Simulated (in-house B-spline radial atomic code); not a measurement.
**Hs⁸²⁺: excited configurations in jj coupling**

Aim: the energies of several excited configurations of Hs⁸²⁺ above a reference configuration, each from its own self-consistent run.

Method: Dirac-Hartree-Fock, average of configuration, Fermi nucleus, basis-set limit. Code: in-house B-spline radial atomic code version 1.

## 1. Starting point

```
element       : hassium (Z = 108)
charge        : +82
electrons     : 26
configuration : 1s2 2s2 2p6 3s2 3p6 3d-4 3d+4
Hamiltonian   : Dirac-Coulomb
nucleus       : Fermi, rms radius 5.967 fm
```

In configurations, a minus sign after the shell means j = l − 1/2 and a plus sign j = l + 1/2; the count of electrons follows.

Settings, as recorded:

```ini
Z = 108
electrons = 26.0
configuration = 1s2 2s2 2p6 3s2 3p6 3d-4 3d+4
hamiltonian = dirac
method = hf
spin_polarised = False
nucleus = fermi
rms_radius = 5.966643181944908
mass_number = 269
atomic_mass = 269.133649
speed_of_light = 137.035999084
```

From the earlier run of the reference: total energy -35326.044386 hartree. Levels, eight at most:

```csv
orbital,occupation,energy (eV),<r> (bohr)
2s1/2,2,-41500.9,0.04303
2p1/2,2,-40510.6,0.03380
2p3/2,4,-31591.7,0.04629
3s1/2,2,-15374.3,0.1111
3p1/2,2,-14947.6,0.1029
3p3/2,4,-12647.5,0.1232
3d3/2,4,-12049.3,0.1048
3d5/2,4,-11627.4,0.1105
```

## 2. Configuration 1s2 2s2 2p6 3s2 3p6 3d-2 3d+5 5p+1

Changes to the settings of step 1:

```diff
@@ -2,3 +2,3 @@
 electrons = 26.0
-configuration = 1s2 2s2 2p6 3s2 3p6 3d-4 3d+4
+configuration = 1s2 2s2 2p6 3s2 3p6 3d-2 3d+5 5p+1
 hamiltonian = dirac
```

The program writes no log. Results of the run, from its result record (rounded, main fields):

```text
{
  "status": "converged",
  "scf [iteration, energy, orbital gradient]": [
    [1, -34927.3357885, 15.4],
    [2, -35021.6032636, 0.881],
    [3, -35022.0494544, 0.405],
    [4, -35022.1444908, 0.186],
    [5, -35022.170003, 0.0151],
    [6, -35022.1701601, 3.39e-05],
    [7, -35022.1701601, 5.88e-07]
  ],
  "energy [hartree]": {"total": -35022.1701601, "kinetic": 50275.7420266, "nuclear": -88926.0203261, "coulomb": 3986.72935335, "exact_exchange": -358.621213885},
  "breit [hartree]": {"gaunt": 67.16591, "retardation": -6.405042, "frequency_dependence": -2.090455},
  "qed [hartree]": {"self_energy": 70.41994, "uehling": -23.42415, "wichmann_kroll": 1.44727},
  "recoil [hartree]": 0.04075463,
  "total_with_corrections [hartree]": -34915.0159271,
  "orbitals [hartree, bohr; first row names the columns]": [
    ["name", "occ", "eps", "<r>"],
    ["1s1/2", 2.0, -6663.6259, 0.010515],
    ["2s1/2", 2.0, -1532.4397, 0.043011],
    ["2p1/2", 2.0, -1495.7428, 0.033769],
    ["2p3/2", 4.0, -1168.4988, 0.046261],
    ["3s1/2", 2.0, -569.79508, 0.11079],
    ["3p1/2", 2.0, -553.33105, 0.10262],
    ["3p3/2", 4.0, -469.52224, 0.12263],
    ["3d3/2", 2.0, -447.87612, 0.1043],
    ["3d5/2", 5.0, -432.44749, 0.10991],
    ["5p3/2", 1.0, -154.11927, 0.39163]
  ],
  "sum_r [bohr^k]": {"-1": 823.9887, "1": 2.426777, "2": 0.4096567},
  "energy_minus_base [hartree]": 303.874225,
  "energy_minus_base_with_corrections [hartree]": 303.134365
}
```

Run time: 0.37 s. Hardware: 1 thread, shared host.

energy_minus_base is the energy less that of the reference run.

## 3. 1s2 2s2 2p6 3s2 3p-1 3p+4 3d-4 3d+4 5f+1

Changes to the settings of step 2:

```diff
@@ -2,3 +2,3 @@
 electrons = 26.0
-configuration = 1s2 2s2 2p6 3s2 3p6 3d-2 3d+5 5p+1
+configuration = 1s2 2s2 2p6 3s2 3p-1 3p+4 3d-4 3d+4 5f+1
 hamiltonian = dirac
```

Results of the run:

```text
{
  "status": "converged",
  "scf [iteration, energy, orbital gradient]": [
    [1, -34818.1723991, 15.3],
    [2, -34917.725929, 0.999],
    [3, -34918.2056068, 0.46],
    [4, -34918.3075899, 0.211],
    [5, -34918.3349066, 0.0172],
    [6, -34918.3350781, 6.08e-05],
    [7, -34918.3350781, 8.06e-07]
  ],
  "energy [hartree]": {"total": -34918.3350781, "kinetic": 49906.6856804, "nuclear": -88455.820981, "coulomb": 3985.03206934, "exact_exchange": -354.23184688},
  "breit [hartree]": {"gaunt": 66.2337, "retardation": -6.306768, "frequency_dependence": -2.105439},
  "qed [hartree]": {"self_energy": 70.04179, "uehling": -23.30395, "wichmann_kroll": 1.438258},
  "recoil [hartree]": 0.04141983,
  "total_with_corrections [hartree]": -34812.2960609,
  "orbitals [hartree, bohr; first row names the columns]": [
    ["name", "occ", "eps", "<r>"],
    ["1s1/2", 2.0, -6666.2609, 0.010513],
    ["2s1/2", 2.0, -1532.446, 0.042993],
    ["2p1/2", 2.0, -1495.9989, 0.033803],
    ["2p3/2", 4.0, -1168.1165, 0.046235],
    ["3s1/2", 2.0, -569.04276, 0.11083],
    ["3p1/2", 1.0, -554.52213, 0.10253],
    ["3p3/2", 4.0, -468.92823, 0.12269],
    ["3d3/2", 4.0, -447.01047, 0.10434],
    ["3d5/2", 4.0, -431.96033, 0.10997],
    ["5f7/2", 1.0, -141.45347, 0.3661]
  ],
  "sum_r [bohr^k]": {"-1": 819.6326, "1": 2.397892, "2": 0.3883322},
  "energy_minus_base [hartree]": 407.709307,
  "energy_minus_base_with_corrections [hartree]": 405.854231
}
```

It took 0.44 s on 1 thread, shared host.

## 4. 1s2 2s2 2p6 3s2 3p-1 3p+4 3d-2 3d+6 7p+1

Changes to the settings of step 3:

```diff
@@ -2,3 +2,3 @@
 electrons = 26.0
-configuration = 1s2 2s2 2p6 3s2 3p-1 3p+4 3d-4 3d+4 5f+1
+configuration = 1s2 2s2 2p6 3s2 3p-1 3p+4 3d-2 3d+6 7p+1
 hamiltonian = dirac
```

Results of the run:

```text
{
  "status": "converged",
  "scf [iteration, energy, orbital gradient]": [
    [1, -34724.5772434, 15.4],
    [2, -34822.9678439, 0.94],
    [3, -34823.4344202, 0.432],
    [4, -34823.5337705, 0.198],
    [5, -34823.560429, 0.0165],
    [6, -34823.5605939, 4.52e-05],
    [7, -34823.5605939, 5.05e-07]
  ],
  "energy [hartree]": {"total": -34823.5605939, "kinetic": 49750.7612528, "nuclear": -88146.3902756, "coulomb": 3927.39474311, "exact_exchange": -355.326314238},
  "breit [hartree]": {"gaunt": 65.87839, "retardation": -6.311172, "frequency_dependence": -2.13598},
  "qed [hartree]": {"self_energy": 70.12373, "uehling": -23.30725, "wichmann_kroll": 1.438467},
  "recoil [hartree]": 0.04129222,
  "total_with_corrections [hartree]": -34717.8331241,
  "orbitals [hartree, bohr; first row names the columns]": [
    ["name", "occ", "eps", "<r>"],
    ["1s1/2", 2.0, -6669.1763, 0.010513],
    ["2s1/2", 2.0, -1535.1726, 0.042985],
    ["2p1/2", 2.0, -1498.2666, 0.033776],
    ["2p3/2", 4.0, -1171.2345, 0.046239],
    ["3s1/2", 2.0, -571.06577, 0.11076],
    ["3p1/2", 1.0, -555.42088, 0.1025],
    ["3p3/2", 4.0, -471.31025, 0.12253],
    ["3d3/2", 2.0, -448.89781, 0.10424],
    ["3d5/2", 6.0, -434.08588, 0.10984],
    ["7p3/2", 1.0, -76.218783, 0.80395]
  ],
  "sum_r [bohr^k]": {"-1": 816.7676, "1": 2.845099, "2": 0.9617357},
  "energy_minus_base [hartree]": 502.483792,
  "energy_minus_base_with_corrections [hartree]": 500.317168
}
```

Run time: 0.45 s. Hardware: 1 thread, shared host.

Radial density 4πr²n(r) and radial functions P(r) = rR(r):

```csv
r (bohr),4πr²n,3p3/2,3d5/2,7p3/2
0.00117,67.38,0.0292,0.0002,0.0079
0.00176,99.06,0.0598,0.0006,0.0161
0.00266,136.4,0.1215,0.0020,0.0327
0.00400,169.7,0.2387,0.0063,0.0641
0.00603,184.5,0.4528,0.0193,0.1212
0.00908,171.6,0.8074,0.0568,0.2143
0.0137,151.5,1.3118,0.1597,0.3421
0.0206,168.5,1.8133,0.4117,0.4537
0.0310,204.1,1.8691,0.9498,0.4124
0.0468,171.9,0.8014,1.8636,0.0400
0.0704,139.6,-1.4017,2.8470,-0.5075
0.106,151.2,-3.0738,3.0445,-0.3781
0.160,63.35,-2.3793,1.9128,0.6312
0.241,4.715,-0.6948,0.5454,0.0100
0.363,0.4465,-0.0545,0.0471,-0.6437
0.546,1.099,-0.0006,0.0007,1.0480
0.823,1.932,0.0000,0.0000,-1.3900
1.24,0.2497,0.0000,0.0000,-0.4995
1.87,3.740e-05,0.0000,0.0000,-0.0061
2.81,1.122e-11,0.0000,0.0000,0.0000
```

On the record's full grid the radial density has clear maxima near r = 0.0060, 0.031, 0.086, 0.55, 0.82 bohr.

X-ray form factor of the spherical density:

```csv
sinθ/λ (1/Å),f (electrons)
0,26.000
0.1,25.930
0.2,25.734
0.3,25.444
0.4,25.107
0.6,24.444
0.8,23.896
1,23.370
1.4,21.924
1.8,20.127
2.5,16.805
4,10.569
6,6.501
```

## 5. Run with 1s2 2s2 2p6 3s2 3p6 3d-1 3d+6 6f-1

Changes to the settings of step 4:

```diff
@@ -2,3 +2,3 @@
 electrons = 26.0
-configuration = 1s2 2s2 2p6 3s2 3p-1 3p+4 3d-2 3d+6 7p+1
+configuration = 1s2 2s2 2p6 3s2 3p6 3d-1 3d+6 6f-1
 hamiltonian = dirac
```

Results of the run:

```text
{
  "status": "converged",
  "scf [iteration, energy, orbital gradient]": [
    [1, -34856.6731454, 15.3],
    [2, -34950.9590539, 0.872],
    [3, -34951.3473265, 0.403],
    [4, -34951.4309111, 0.187],
    [5, -34951.4536861, 0.0133],
    [6, -34951.4538081, 2.88e-05],
    [7, -34951.4538081, 1.05e-06]
  ],
  "energy [hartree]": {"total": -34951.4538081, "kinetic": 50164.7686693, "nuclear": -88714.0786312, "coulomb": 3961.55224122, "exact_exchange": -363.696087435},
  "breit [hartree]": {"gaunt": 66.87749, "retardation": -6.369466, "frequency_dependence": -2.08013},
  "qed [hartree]": {"self_energy": 70.42148, "uehling": -23.4263, "wichmann_kroll": 1.447345},
  "recoil [hartree]": 0.04076627,
  "total_with_corrections [hartree]": -34844.5426295,
  "orbitals [hartree, bohr; first row names the columns]": [
    ["name", "occ", "eps", "<r>"],
    ["1s1/2", 2.0, -6665.5492, 0.010515],
    ["2s1/2", 2.0, -1533.9627, 0.043003],
    ["2p1/2", 2.0, -1497.1319, 0.033751],
    ["2p3/2", 4.0, -1170.1741, 0.046258],
    ["3s1/2", 2.0, -570.74109, 0.11075],
    ["3p1/2", 2.0, -553.7507, 0.1026],
    ["3p3/2", 4.0, -470.63175, 0.12256],
    ["3d3/2", 1.0, -448.78994, 0.10424],
    ["3d5/2", 6.0, -433.4541, 0.10984],
    ["6f5/2", 1.0, -98.588449, 0.55706]
  ],
  "sum_r [bohr^k]": {"-1": 822.0263, "1": 2.59682, "2": 0.5904673},
  "energy_minus_base [hartree]": 374.590577,
  "energy_minus_base_with_corrections [hartree]": 373.607663
}
```

It took 0.43 s on 1 thread, shared host.

## 6. Run with 1s2 2s2 2p6 3s2 3p-2 3p+3 3d-4 3d+4 7f+1

Changes to the settings of step 5:

```diff
@@ -2,3 +2,3 @@
 electrons = 26.0
-configuration = 1s2 2s2 2p6 3s2 3p6 3d-1 3d+6 6f-1
+configuration = 1s2 2s2 2p6 3s2 3p-2 3p+3 3d-4 3d+4 7f+1
 hamiltonian = dirac
```

Results of the run:

```text
{
  "status": "converged",
  "scf [iteration, energy, orbital gradient]": [
    [1, -34832.5536882, 19.8],
    [2, -34932.5255216, 1.09],
    [3, -34933.0125509, 0.5],
    [4, -34933.1160525, 0.229],
    [5, -34933.1437576, 0.0198],
    [6, -34933.1439327, 6.35e-05],
    [7, -34933.1439327, 6.72e-07]
  ],
  "energy [hartree]": {"total": -34933.1439327, "kinetic": 50204.7145407, "nuclear": -88754.0977533, "coulomb": 3973.58445842, "exact_exchange": -357.34517846},
  "breit [hartree]": {"gaunt": 67.02416, "retardation": -6.303869, "frequency_dependence": -1.941188},
  "qed [hartree]": {"self_energy": 70.16261, "uehling": -23.42199, "wichmann_kroll": 1.44685},
  "recoil [hartree]": 0.04041528,
  "total_with_corrections [hartree]": -34826.1369447,
  "orbitals [hartree, bohr; first row names the columns]": [
    ["name", "occ", "eps", "<r>"],
    ["1s1/2", 2.0, -6664.8374, 0.010514],
    ["2s1/2", 2.0, -1532.5854, 0.043011],
    ["2p1/2", 2.0, -1496.6615, 0.033779],
    ["2p3/2", 4.0, -1168.1707, 0.04629],
    ["3s1/2", 2.0, -569.97976, 0.11085],
    ["3p1/2", 2.0, -554.97798, 0.10264],
    ["3p3/2", 3.0, -470.02249, 0.12272],
    ["3d3/2", 4.0, -448.46683, 0.10442],
    ["3d5/2", 4.0, -432.60229, 0.11005],
    ["7f7/2", 1.0, -71.793667, 0.79308]
  ],
  "sum_r [bohr^k]": {"-1": 822.3968, "1": 2.805867, "2": 0.9426329},
  "energy_minus_base [hartree]": 392.900453,
  "energy_minus_base_with_corrections [hartree]": 392.013347
}
```

It took 0.45 s on 1 thread, shared host.

## 7. 1s2 2s2 2p6 3s2 3p6 3d-2 3d+6

Changes to the settings of step 6:

```diff
@@ -2,3 +2,3 @@
 electrons = 26.0
-configuration = 1s2 2s2 2p6 3s2 3p-2 3p+3 3d-4 3d+4 7f+1
+configuration = 1s2 2s2 2p6 3s2 3p6 3d-2 3d+6
 hamiltonian = dirac
```

Results of the run:

```text
{
  "status": "converged",
  "scf [iteration, energy, orbital gradient]": [
    [1, -35199.9827351, 15.2],
    [2, -35295.1207182, 0.942],
    [3, -35295.5971101, 0.432],
    [4, -35295.6981009, 0.198],
    [5, -35295.7250461, 0.0157],
    [6, -35295.7252209, 3.16e-05],
    [7, -35295.7252209, 9.41e-07]
  ],
  "energy [hartree]": {"total": -35295.7252209, "kinetic": 50536.629512, "nuclear": -89590.0292157, "coulomb": 4129.66355605, "exact_exchange": -371.989073339},
  "breit [hartree]": {"gaunt": 67.60199, "retardation": -6.465313, "frequency_dependence": -2.077191},
  "qed [hartree]": {"self_energy": 70.38834, "uehling": -23.41588, "wichmann_kroll": 1.446714},
  "recoil [hartree]": 0.04070971,
  "total_with_corrections [hartree]": -35188.2058559,
  "orbitals [hartree, bohr; first row names the columns]": [
    ["name", "occ", "eps", "<r>"],
    ["1s1/2", 2.0, -6657.3305, 0.010515],
    ["2s1/2", 2.0, -1526.1719, 0.043024],
    ["2p1/2", 2.0, -1489.3491, 0.033775],
    ["2p3/2", 4.0, -1162.3928, 0.046294],
    ["3s1/2", 2.0, -565.36253, 0.11106],
    ["3p1/2", 2.0, -548.5383, 0.10291],
    ["3p3/2", 4.0, -465.55048, 0.12304],
    ["3d3/2", 2.0, -443.0053, 0.10475],
    ["3d5/2", 6.0, -427.79377, 0.11039]
  ],
  "sum_r [bohr^k]": {"-1": 830.1367, "1": 2.15177, "2": 0.25238},
  "energy_minus_base [hartree]": 30.3191646,
  "energy_minus_base_with_corrections [hartree]": 29.9444362
}
```

Run time: 0.3 s. Hardware: 1 thread, shared host.

## 8. Configuration 1s2 2s2 2p6 3s2 3p6 3d-3 3d+5

Changes to the settings of step 7:

```diff
@@ -2,3 +2,3 @@
 electrons = 26.0
-configuration = 1s2 2s2 2p6 3s2 3p6 3d-2 3d+6
+configuration = 1s2 2s2 2p6 3s2 3p6 3d-3 3d+5
 hamiltonian = dirac
```

Results of the run:

```text
{
  "status": "converged",
  "scf [iteration, energy, orbital gradient]": [
    [1, -35214.4555873, 15.2],
    [2, -35310.1844377, 0.871],
    [3, -35310.6792112, 0.4],
    [4, -35310.7838258, 0.184],
    [5, -35310.8116401, 0.0155],
    [6, -35310.811826, 3.41e-05],
    [7, -35310.811826, 6.06e-07]
  ],
  "energy [hartree]": {"total": -35310.811826, "kinetic": 50583.5508087, "nuclear": -89660.3740047, "coulomb": 4135.50600913, "exact_exchange": -369.494639136},
  "breit [hartree]": {"gaunt": 67.77288, "retardation": -6.467504, "frequency_dependence": -2.065971},
  "qed [hartree]": {"self_energy": 70.35399, "uehling": -23.41448, "wichmann_kroll": 1.446634},
  "recoil [hartree]": 0.04068765,
  "total_with_corrections [hartree]": -35203.1455923,
  "orbitals [hartree, bohr; first row names the columns]": [
    ["name", "occ", "eps", "<r>"],
    ["1s1/2", 2.0, -6656.6675, 0.010515],
    ["2s1/2", 2.0, -1525.6522, 0.043028],
    ["2p1/2", 2.0, -1489.0433, 0.033789],
    ["2p3/2", 4.0, -1161.6841, 0.046293],
    ["3s1/2", 2.0, -565.17985, 0.11109],
    ["3p1/2", 2.0, -548.9273, 0.10292],
    ["3p3/2", 4.0, -465.16958, 0.1231],
    ["3d3/2", 3.0, -442.90439, 0.10478],
    ["3d5/2", 5.0, -427.54642, 0.11044]
  ],
  "sum_r [bohr^k]": {"-1": 830.788, "1": 2.146819, "2": 0.2512611},
  "energy_minus_base [hartree]": 15.2325595,
  "energy_minus_base_with_corrections [hartree]": 15.0046998
}
```

Run time: 0.31 s. Hardware: 1 thread, shared host.

## 9. The excitation energies

| net move | configuration | energy above the reference (eV) | with Breit, QED, recoil (eV) | largest <r> (bohr) |
| --- | --- | --- | --- | --- |
| 3d3/2 → 3d5/2 | 1s2 2s2 2p6 3s2 3p6 3d-3 3d+5 | 414.50 | 408.30 | 0.123 |
| 2×3d3/2 → 2×3d5/2 | 1s2 2s2 2p6 3s2 3p6 3d-2 3d+6 | 825.03 | 814.83 | 0.123 |
| 2×3d3/2 → 3d5/2, 5p3/2 | 1s2 2s2 2p6 3s2 3p6 3d-2 3d+5 5p+1 | 8268.84 | 8248.71 | 0.392 |
| 3×3d3/2 → 2×3d5/2, 6f5/2 | 1s2 2s2 2p6 3s2 3p6 3d-1 3d+6 6f-1 | 10193.1 | 10166.4 | 0.557 |
| 3p3/2 → 7f7/2 | 1s2 2s2 2p6 3s2 3p-2 3p+3 3d-4 3d+4 7f+1 | 10691.4 | 10667.2 | 0.793 |
| 3p1/2 → 5f7/2 | 1s2 2s2 2p6 3s2 3p-1 3p+4 3d-4 3d+4 5f+1 | 11094.3 | 11043.9 | 0.366 |
| 2×3d3/2, 3p1/2 → 2×3d5/2, 7p3/2 | 1s2 2s2 2p6 3s2 3p-1 3p+4 3d-2 3d+6 7p+1 | 13673.3 | 13614.3 | 0.804 |

What this shows: At the bottom stands 3d3/2 → 3d5/2 (414.50 eV), at the top 2×3d3/2, 3p1/2 → 2×3d5/2, 7p3/2 (13673.3 eV). Koopmans' estimate of the ionisation threshold is 11627.4 eV; 1 configuration exceeds it by over 2 % and could autoionise. These are averages over configurations, without correlation, not spectroscopic levels.
